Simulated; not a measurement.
# H4NSSb: rigid scan of one bond length in Python

How does the energy of H4NSSb change as one bond is stretched? Wanted for H4NSSb: a rigid scan of one bond length. SMILES: [NH2][SbH][SH].

All numbers are computed with an electronic-structure code through its Python package. Level of theory: r2SCAN0/def2-SVP.

### Step 1. The system

Bond lengths: N1–Sb2 2.042 Å, Sb2–S3 2.441 Å, N1–H4 1.015 Å, N1–H5 1.103 Å, Sb2–H6 1.770 Å, S3–H7 1.469 Å. Angles: N1–Sb2–S3 89.7°, N1–Sb2–H6 92.4°, S3–Sb2–H6 92.5°, Sb2–N1–H4 106.2°, Sb2–N1–H5 107.1°, H4–N1–H5 103.4°, Sb2–S3–H7 91.6°.

The script holds or builds the structure itself.

### Step 2. The code

h4nssb.py reads:

```python
"""Stretching a bond of H4NSSb, the rest held rigid."""

import dft as az
from ase import Atoms
import numpy as np


def main() -> None:
    atoms = Atoms(["N", "Sb", "S", "H", "H", "H", "H"], positions=[
        [-1.2652, 0.2942, -0.562],
        [0.7651, 0.4384, -0.3995],
        [0.8019, -1.6721, 0.8269],
        [-1.4438, -0.3449, -1.3299],
        [-1.6289, 1.2617, -0.9459],
        [0.6522, 1.3902, 1.0882],
        [2.1799, -1.4356, 1.2764],
    ])
    molecule = az.Crystal.molecule_from_ase(atoms)

    symbols = [site.symbol for site in molecule.cartesian_sites]
    start = np.array([site.position_ang for site in molecule.cartesian_sites])
    axis = (start[0] - start[1]) / np.linalg.norm(start[0] - start[1])
    moving = [0, 3, 4]
    lengths, energies = [1.74, 1.88, 2.04, 2.25, 2.55, 3.06, 3.68, 4.49], []
    for length in lengths:
        xyz = start.copy()
        xyz[moving] += (length - np.linalg.norm(start[0] - start[1])) * axis
        point = az.Crystal.molecule()
        for symbol, place in zip(symbols, xyz):
            point = point.atom(symbol, place.tolist())
        model = (
            point.calculation()
            .basis(gaussian="def2-SVP")
            .functional("R2SCAN0")
        )
        summary = model.run().report
        energies.append(summary["free_energy_ev"])
        print(f"r = {length:6.3f} A  E = {energies[-1]:.5f} eV  <S^2> = {abs(summary['mean_field']['state']['spin_squared']):.3f}")

    print("energy above the lowest point (eV):", [round(e - min(energies), 3) for e in energies])


if __name__ == "__main__":
    main()
```

### Step 3. The input behind the calls

The package turns the script's settings into the engine's input (first run):

```yaml
crystal:
  periodic: [false, false, false]
  atoms:
    - { symbol: "N", position_ang: [-0.9650228964098234, 0.31551977458390557, -0.5379745952157792] }
    - { symbol: Sb, position_ang: [0.7651, 0.4384, -0.3995] }
    - { symbol: S, position_ang: [0.8019, -1.6721, 0.8269] }
    - { symbol: H, position_ang: [-1.1436228964098234, -0.32358022541609444, -1.305874595215779] }
    - { symbol: H, position_ang: [-1.3287228964098232, 1.2830197745839056, -0.9218745952157791] }
    - { symbol: H, position_ang: [0.6522, 1.3902, 1.0882] }
    - { symbol: H, position_ang: [2.1799, -1.4356, 1.2764] }
basis:
  gaussian:
    orbitals: def2-SVP
hamiltonian:
  xc: r2scan0
```

### Step 4. Running it

Run with:

```
$ python h4nssb.py
```

The log of the run:

```text
r =  1.740 A  E = -18921.31230 eV  <S^2> = 0.000
r =  1.880 A  E = -18922.52910 eV  <S^2> = 0.000
r =  2.040 A  E = -18922.96302 eV  <S^2> = 0.000
r =  2.250 A  E = -18922.77243 eV  <S^2> = 0.000
r =  2.550 A  E = -18921.96619 eV  <S^2> = 0.000
r =  3.060 A  E = -18920.55103 eV  <S^2> = 0.000
r =  3.680 A  E = -18919.39427 eV  <S^2> = 0.000
r =  4.490 A  E = -18918.61297 eV  <S^2> = 0.000
energy above the lowest point (eV): [1.651, 0.434, 0.0, 0.191, 0.997, 2.412, 3.569, 4.35]
```

It took 41 s on 1 thread of Arm Neoverse V1, shared host; peak memory 0.24 GiB.

### Step 5. Inputs of later runs

The engine's inputs for some of the other runs:

Run 3, against run 1:

```diff
@@ -4 +4 @@
-    - { symbol: "N", position_ang: [-0.9650228964098234, 0.31551977458390557, -0.5379745952157792] }
+    - { symbol: "N", position_ang: [-1.2633199475149655, 0.29433352882251, -0.5618495254253962] }
@@ -7,2 +7,2 @@
-    - { symbol: H, position_ang: [-1.1436228964098234, -0.32358022541609444, -1.305874595215779] }
-    - { symbol: H, position_ang: [-1.3287228964098232, 1.2830197745839056, -0.9218745952157791] }
+    - { symbol: H, position_ang: [-1.4419199475149653, -0.34476647117749, -1.3297495254253962] }
+    - { symbol: H, position_ang: [-1.6270199475149654, 1.26183352882251, -0.9457495254253961] }
```

Run 7, against run 1:

```diff
@@ -4 +4 @@
-    - { symbol: "N", position_ang: [-0.9650228964098234, 0.31551977458390557, -0.5379745952157792] }
+    - { symbol: "N", position_ang: [-2.894010493556408, 0.17851538532688077, -0.692365810571303] }
@@ -7,2 +7,2 @@
-    - { symbol: H, position_ang: [-1.1436228964098234, -0.32358022541609444, -1.305874595215779] }
-    - { symbol: H, position_ang: [-1.3287228964098232, 1.2830197745839056, -0.9218745952157791] }
+    - { symbol: H, position_ang: [-3.0726104935564083, -0.46058461467311923, -1.4602658105713031] }
+    - { symbol: H, position_ang: [-3.257710493556408, 1.1460153853268809, -1.0762658105713028] }
```

Run 8, against run 1:

```diff
@@ -4 +4 @@
-    - { symbol: "N", position_ang: [-0.9650228964098234, 0.31551977458390557, -0.5379745952157792] }
+    - { symbol: "N", position_ang: [-3.6994125315402915, 0.12131252177111268, -0.7568281221372691] }
@@ -7,2 +7,2 @@
-    - { symbol: H, position_ang: [-1.1436228964098234, -0.32358022541609444, -1.305874595215779] }
-    - { symbol: H, position_ang: [-1.3287228964098232, 1.2830197745839056, -0.9218745952157791] }
+    - { symbol: H, position_ang: [-3.8780125315402914, -0.5177874782288874, -1.5247281221372693] }
+    - { symbol: H, position_ang: [-4.063112531540291, 1.0888125217711127, -1.140728122137269] }
```

### Step 6. The engine's runs

From the records of these 8 runs:

```
run  distance (Å)  energy from run 3 (eV)  SCF cycles  CPU time (s)
  1          1.74                  1.6507          18           5.4
  2          1.88                  0.4339          17           4.7
  3          2.04                  0.0000          18           4.9
  4          2.25                  0.1906          18           4.8
  5          2.55                  0.9968          20           4.7
  6          3.06                  2.4120          21           5.3
  7          3.68                  3.5688          15           5.3
  8          4.49                  4.3501          17           5.1
```

### Step 7. What came out

| quantity | value |
| --- | --- |
| runs compared | 8 |
| range of energy | 4.350 eV |
| lowest point, distance (Å) | 2.04 |

What this shows: The lowest point, at 2.04, lies inside the range. The ends stand 1.65 and 4.35 eV above it. The distance scanned is the script's pair 1, 0. The rest of the molecule is held rigid at a force-field or estimated start geometry, and the basis set is modest; single-reference methods fail as a bond breaks. def2 sets replace the cores of elements past krypton by effective core potentials. The orbitals are restricted, so S² is zero by construction. Toward dissociation an unrestricted state lies under the restricted one, by 1 to 2 eV or more.
